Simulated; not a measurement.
# Y2Mo2O7: the cost of one run

Method: DFT r²SCAN, scalar-relativistic, plane waves, PAW (the target; the first runs use scalar-relativistic PBE).

## Step 1: Starting point

The structure is cubic, space group Fd-3m (No. 227). Conventional cell: a = 10.230 Å, b = 10.230 Å, c = 10.230 Å, α = 90.00°, β = 90.00°, γ = 90.00°. Around Y (site symmetry -3m) lie 8 O at 2.21 to 2.45 Å. Mo (site symmetry -3m) is surrounded by 6 O at 2.02 Å. Around O (site symmetry -43m) lie 4 Y at 2.21 Å. O (site symmetry 2mm) is surrounded by 2 Mo at 2.02 Å and 2 Y at 2.45 Å.

Coordinates:

```
Y Mo O
1.0
     0.00000    5.11500    5.11500
     5.11500    0.00000    5.11500
     5.11500    5.11500    0.00000
Y Mo O
4 4 14
Direct
  0.12500 0.12500 0.12500
  0.62500 0.12500 0.12500
  0.12500 0.12500 0.62500
  0.12500 0.62500 0.12500
  0.62500 0.62500 0.62500
  0.12500 0.62500 0.62500
  0.62500 0.62500 0.12500
  0.62500 0.12500 0.62500
  0.00000 0.00000 0.00000
  0.25000 0.25000 0.25000
  0.53680 0.96320 0.96320
  0.71320 0.28680 0.71320
  0.96320 0.53680 0.53680
  0.28680 0.71320 0.28680
  0.96320 0.53680 0.96320
  0.71320 0.71320 0.28680
  0.53680 0.96320 0.53680
  0.28680 0.28680 0.71320
  0.71320 0.28680 0.28680
  0.96320 0.96320 0.53680
  0.28680 0.71320 0.71320
  0.53680 0.53680 0.96320
```

The moments start at Mo 2.00 μB.

## Step 2: Full relaxation (PBE, 4×4×4 mesh)

File input.yaml:

```yaml
crystal:
  lattice:
    - [0.0, 5.115, 5.115]
    - [5.115, 0.0, 5.115]
    - [5.115, 5.115, 0.0]
  atoms:
    - { symbol: "Y", position: [0.125, 0.125, 0.125] }
    - { symbol: "Y", position: [0.625, 0.125, 0.125] }
    - { symbol: "Y", position: [0.125, 0.125, 0.625] }
    - { symbol: "Y", position: [0.125, 0.625, 0.125] }
    - { symbol: Mo, position: [0.625, 0.625, 0.625], spin: 2.0 }
    - { symbol: Mo, position: [0.125, 0.625, 0.625], spin: 2.0 }
    - { symbol: Mo, position: [0.625, 0.625, 0.125], spin: 2.0 }
    - { symbol: Mo, position: [0.625, 0.125, 0.625], spin: 2.0 }
    - { symbol: O, position: [0.0, 0.0, 0.0] }
    - { symbol: O, position: [0.25, 0.25, 0.25] }
    - { symbol: O, position: [0.5368, 0.9632, 0.9632] }
    - { symbol: O, position: [0.7132, 0.2868, 0.7132] }
    - { symbol: O, position: [0.9632, 0.5368, 0.5368] }
    - { symbol: O, position: [0.2868, 0.7132, 0.2868] }
    - { symbol: O, position: [0.9632, 0.5368, 0.9632] }
    - { symbol: O, position: [0.7132, 0.7132, 0.2868] }
    - { symbol: O, position: [0.5368, 0.9632, 0.5368] }
    - { symbol: O, position: [0.2868, 0.2868, 0.7132] }
    - { symbol: O, position: [0.7132, 0.2868, 0.2868] }
    - { symbol: O, position: [0.9632, 0.9632, 0.5368] }
    - { symbol: O, position: [0.2868, 0.7132, 0.7132] }
    - { symbol: O, position: [0.5368, 0.5368, 0.9632] }
basis:
  ecutwfc: 420
  ecutrho_ratio: 4
kpoints:
  mp_grid: { grid: [4, 4, 4] }
hamiltonian:
  xc: pbe
scf:
  occupations: { method: gaussian, width: 0.05 }
output:
  forces: true
  stress: true
  eigenvalues: true
  populations: true
magnetization:
  spin_polarized: true
relax:
  f_tol: 0.03
  max_steps: 60
  cell: { stress_tol: 0.3 }
```

Launch:

```
$ dft run input.yaml --threads 8 --pin off --max-ram 22528MiB --backend cpu --events-out ev --progress --plain --runs-dir out
```

Q: Estimate wall time and peak memory on 8 threads of Intel Xeon Platinum 8259CL at 2.50GHz (Skylake/Cascade Lake), shared host.

About 32 s, with a peak of 1.7 GiB.
